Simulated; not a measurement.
# MoRu2: from a guess to a relaxed structure, part 2 of 2

The task: take a trial cell of MoRu2 to zero force and stress.

DFT PBE, scalar-relativistic, plane waves, PAW. Earlier steps stand in the parts before.

**4. Spin check on a coarse mesh**

input.yaml

```yaml
crystal:
  lattice:
    - [2.8041108679, 0.0, 0.0]
    - [0.0, 2.8041108679, 0.0]
    - [0.0, 0.0, 5.9750616884]
  atoms:
    - { symbol: Mo, position: [0.0, 0.0, 0.0], spin: 1.0 }
    - { symbol: Ru, position: [0.5, 0.5, 0.3031652478], spin: 1.0 }
    - { symbol: Ru, position: [0.5, 0.5, 0.6968347522], spin: 1.0 }
basis:
  ecutwfc: 420
kpoints:
  mp_grid: { grid: [6, 6, 4] }
hamiltonian:
  xc: pbe
scf:
  occupations: { method: gaussian, width: 0.1 }
  lower_state_search: "off"
output:
  forces: true
  stress: true
  eigenvalues: true
  populations: true
magnetization:
  spin_polarized: true
```

Command:

```console
> dft run input.yaml --threads 1 --pin off --max-ram 2560MiB --backend cpu --events-out ev --progress --plain --runs-dir out
```

Standard output (excerpt; [...] marks lines left out):

```text
[...]
SCF converged after 17 iterations
Magnetization: -0.0000 μB (23.0000 up, 23.0000 down)
Absolute magnetization: 0.0000 μB (∫|ρ↑−ρ↓|, with the PAW one-centre terms)
Spin contamination: 0.0000 ħ² per cell (⟨S²⟩ above its minimum at these occupations)
Per-site moments (μB) at R_I (Å): [(-6.267542172673378e-6, 1.1078371859748137), (2.800002679465238e-6, 0.9702823241231405), (2.800002679454131e-6, 0.9702823241231405)]
Free energy (F): -16712.197152 eV
[...]
E sigma→0 (E₀):  -16712.188770 eV
Entropy (-TS):   -0.016765 eV (-5.588 meV/atom)
Fermi energy:    20.066683 eV
[...]
--- Forces (eV/Å), atoms counted from 1 ---
  atom   1  Mo    -0.00000000     0.00000000     0.00000000
  atom   2  Ru     0.00000000     0.00000000     0.01637639
  atom   3  Ru     0.00000000     0.00000000    -0.01637639
[...]
--- Stress (GPa, compression-positive) ---
        0.008749       0.000000       0.000000
        0.000000       0.008749       0.000000
        0.000000       0.000000      -0.129098
  P = ⅓ Tr σ = -0.0372 GPa (-0.372 kbar)
--- Band table (eV; the first three rows and the last of 60) ---
[...]
--- Löwdin populations: 3 sites ---
  site symbol       q [e]    m [muB]
     0     Mo     13.8925    -0.0000
     1     Ru     15.9410     0.0000
     2     Ru     15.9410     0.0000
  spilling = 0.004902 (of n_electrons = 46.000000)
```

Run time: 11 s. Hardware: 1 thread of Intel Xeon Platinum 8259CL at 2.50GHz (Skylake/Cascade Lake), shared host; peak memory 0.41 GiB.

By site:

| atom | Löwdin electrons |
| --- | --- |
| Mo1 | 13.89 |
| Ru2 | 15.94 |
| Ru3 | 15.94 |

The Löwdin counts miss 0.23 of the 46 electrons, which the atomic orbitals do not span, so they are no charges.

The same cell is solved with trial moments on Mo and Ru. The largest site moment that stays is 0.00 μB and the cell's total 0.00 μB. The workflow keeps spin only above 0.25 μB on a site, so the next run goes without spin.

**5. Final relaxation**

The end of the coarse run is made exact in the group found at a tolerance of 0.06 Å and reduced to its primitive cell.

input.yaml

```yaml
crystal:
  lattice:
    - [2.8041108679, 0.0, 0.0]
    - [0.0, 2.8041108679, 0.0]
    - [0.0, 0.0, 5.9750616884]
  atoms:
    - { symbol: Mo, position: [0.0, 0.0, 0.0] }
    - { symbol: Ru, position: [0.5, 0.5, 0.3031652478] }
    - { symbol: Ru, position: [0.5, 0.5, 0.6968347522] }
basis:
  ecutwfc: 420
kpoints:
  mp_grid: { grid: [16, 16, 8] }
hamiltonian:
  xc: pbe
scf:
  occupations: { method: gaussian, width: 0.1 }
output:
  forces: true
  stress: true
  eigenvalues: true
relax:
  adjacent_minimum: "off"
  f_tol: 0.01
  max_steps: 80
  cell: { stress_tol: 0.05 }
```

Command:

```console
> dft run input.yaml --threads 1 --pin off --max-ram 2560MiB --backend cpu --events-out ev --progress --plain --runs-dir out
```

Standard output (excerpt; [...] marks lines left out):

```text
Warning: RAYON_NUM_THREADS=1 ignored (pool sized by the plan → 1); use --threads N
[...]
[... 4 set-up lines as earlier in the session ...]
[...]
Crystal: 3 atoms, lattice volume = 46.982 Å³
Basis set: ecut = 420 eV, 919 PW (Γ), exchange–correlation on 40×40×80 points (8 copies of the dense FFT grid, shifted against one another)
Bands: 28, of which v1, the nominal top of the filled ones, is band 23 counted from 1 (22 counted from 0)
[... 1 set-up line as earlier in the session ...]
Space group: P4/mmm (ITA 123), of the structure as read, at distance tolerance 3.6e-5 Å
k-points: 225 of 2048
[...]
SCF iter   1: F=—  HF=-16712.234480 eV  |F-HF|=—  |Δ(HF+E_count)|=         —  Δρ=2.44e-2  dr2=6.95e-1  ethr=1.77e-3  ⟨swp⟩=5.3  Hψ=23869  notcnv=0
[...]
  atom   1  Mo     0.00000000     0.00000000     0.00000000
  atom   2  Ru     0.00000000     0.00000000     0.00031497
  atom   3  Ru     0.00000000     0.00000000    -0.00031497
[...]
--- Stress (GPa, compression-positive) ---
       -0.003923       0.000000       0.000000
        0.000000      -0.003923       0.000000
        0.000000       0.000000       0.007653
  P = ⅓ Tr σ = -0.0001 GPa (-0.001 kbar)
--- Band table (eV; the first three rows and the last of 225) ---
[...]
--- Relaxed structure (5 steps of the walk, 5 accepted, 1 SCFs on fresh bases) ---
  F+E_penalty+E_count = -16712.18607832 eV   max|allowed force component| = 3.150e-4 eV/Å   (the final SCF, on the basis selected at the relaxed cell)
  cell:  # Å, volume = 46.8940 Å³
    - [2.789636280831127, -5.612495628602969e-35, 0.0]
    - [-5.612495628602969e-35, 2.789636280831127, 0.0]
    - [0.0, 0.0, 6.025905251677344]
  atoms:
    - { symbol: Mo, position: [-3.040625980794276e-36, 2.2133968536664215e-36, 1.2096970475249122e-20] }
    - { symbol: Ru, position: [0.5, 0.5, 0.30220556721811664] }
    - { symbol: Ru, position: [0.5, 0.5, 0.6977944327818836] }
```

It took 98 s on 1 thread of Intel Xeon Platinum 8259CL at 2.50GHz (Skylake/Cascade Lake), shared host; peak memory 0.58 GiB.

Step by step:

| step | energy from step 1 (eV/cell) | largest force component (eV/Å) | pressure (GPa) | volume (Å³) |
| --- | --- | --- | --- | --- |
| 1 | 0.0000 | 0.2583 | 0.01 | 46.98 |
| 2 | -0.0044 | 0.0403 | 0.80 | 46.78 |
| 3 | -0.0049 | 0.0268 | -0.42 | 47.00 |
| 4 | -0.0051 | 0.0104 | 0.02 | 46.90 |
| 5 | -0.0051 | 0.0002 | 0.00 | 46.89 |
| 6 | -0.0051 | 0.0003 | 0.00 | 46.89 |

Step 1 is the start. Step 6 repeats the geometry before it on a plane-wave basis chosen anew for that cell, so its energy need not be comparable with the rows above.

|  | before | after | change |
| --- | --- | --- | --- |
| a (Å) | 2.804 | 2.790 | -0.5 % |
| b (Å) | 2.804 | 2.790 | -0.5 % |
| c (Å) | 5.975 | 6.026 | +0.9 % |
| volume (Å³/atom) | 15.66 | 15.63 | -0.2 % |
| shortest distance (Å) | 2.352 | 2.384 | +1.3 % |
| space group (0.01 Å) | P4/mmm | P4/mmm | same |

Forces and stress were held to the start's 16 operations: a distortion of lower symmetry was not tested.

**6. Variant: xc revpbe, ecutwfc left out**

input.yaml: that of step 5 with these lines changed.

```diff
@@ -9,4 +9,2 @@
     - { symbol: Ru, position: [0.5, 0.5, 0.6968347522] }
-basis:
-  ecutwfc: 420
 kpoints:
@@ -14,3 +12,3 @@
 hamiltonian:
-  xc: pbe
+  xc: revpbe
 scf:
@@ -19,4 +17,4 @@
   forces: true
+  eigenvalues: true
   stress: true
-  eigenvalues: true
 relax:
```

Command:

```console
> dft run input.yaml --threads 1 --pin off --max-ram 2560MiB --backend cpu --events-out ev --progress --plain --runs-dir out
```

Standard output (excerpt; [...] marks lines left out):

```text
Warning: RAYON_NUM_THREADS=1 ignored (pool sized by the plan → 1); use --threads N
[...]
[... 3 set-up lines as earlier in the session ...]
Functional definition: revPBE
[...]
Crystal: 3 atoms, lattice volume = 46.982 Å³
Basis set: ecut = 420 eV, 919 PW (Γ), exchange–correlation on 40×40×80 points (8 copies of the dense FFT grid, shifted against one another)
Bands: 28, of which v1, the nominal top of the filled ones, is band 23 counted from 1 (22 counted from 0)
[... 2 set-up lines as earlier in the session ...]
k-points: 225 of 2048
[...]
SCF iter   1: F=—  HF=-16727.627022 eV  |F-HF|=—  |Δ(HF+E_count)|=         —  Δρ=2.34e-2  dr2=6.52e-1  ethr=1.77e-3  ⟨swp⟩=5.3  Hψ=23793  notcnv=0
[...]
  atom   1  Mo    -0.00000000    -0.00000000     0.00000000
  atom   2  Ru     0.00000000     0.00000000    -0.00069049
  atom   3  Ru     0.00000000     0.00000000     0.00069049
[...]
--- Stress (GPa, compression-positive) ---
       -0.010318       0.000000       0.000000
        0.000000      -0.010318       0.000000
        0.000000       0.000000      -0.010307
  P = ⅓ Tr σ = -0.0103 GPa (-0.103 kbar)
--- Band table (eV; the first three rows and the last of 225) ---
[...]
--- Relaxed structure (5 steps of the walk, 5 accepted, 1 SCFs on fresh bases) ---
  F+E_penalty+E_count = -16727.58507697 eV   max|allowed force component| = 6.905e-4 eV/Å   (the final SCF, on the basis selected at the relaxed cell)
  cell:  # Å, volume = 47.4396 Å³
    - [2.803609661333125, 2.1046858607261138e-35, 0.0]
    - [2.1046858607261138e-35, 2.803609661333125, 0.0]
    - [0.0, 0.0, 6.0354000350058365]
  atoms:
    - { symbol: Mo, position: [2.5040449253599918e-36, -1.7886035181142797e-37, 0.0] }
    - { symbol: Ru, position: [0.5, 0.5, 0.30176098143270885] }
    - { symbol: Ru, position: [0.5, 0.5, 0.698239018567291] }
```

Wall time 1.7 min (1 thread of Intel Xeon Platinum 8259CL at 2.50GHz (Skylake/Cascade Lake), shared host); peak memory 0.58 GiB.

| run | ending | energy change | pressure (GPa) | gap (eV) | force (eV/Å) | cycles | time |
| --- | --- | --- | --- | --- | --- | --- | --- |
| step 5 | converged | - | 0.0 | 0.00 | 0.00 | - | 98 s |
| variant | converged | not comparable | 0.0 | 0.00 | 0.00 | - | 1.7 min |

A change of functional puts the total energy on another scale; the final volume goes from 46.89 to 47.44 Å³.

**7. Results**

What follows sums up all 2 parts. Changes of volume or cell count from the first structure of part 1.

```
                              quantity                                                                      value
symmetry at the end (tolerance 0.05 Å)                                               space group P4/mmm (No. 123)
                     conventional cell  a = 2.790 Å, b = 2.790 Å, c = 6.026 Å, α = 90.00°, β = 90.00°, γ = 90.00°
                                volume                                                              15.63 Å³/atom
              energy over the elements                                                              +0.41 eV/atom
                       gap on the mesh                                                               none (metal)
```

The space group P4/mmm (No. 123) is kept, and the volume per atom grows by 11.8 % from the first guess. With a positive formation energy it can't be a ground state. No finished test with a distortion of lower symmetry is shown, so the end may be a saddle point. Other magnetic orders were not searched.
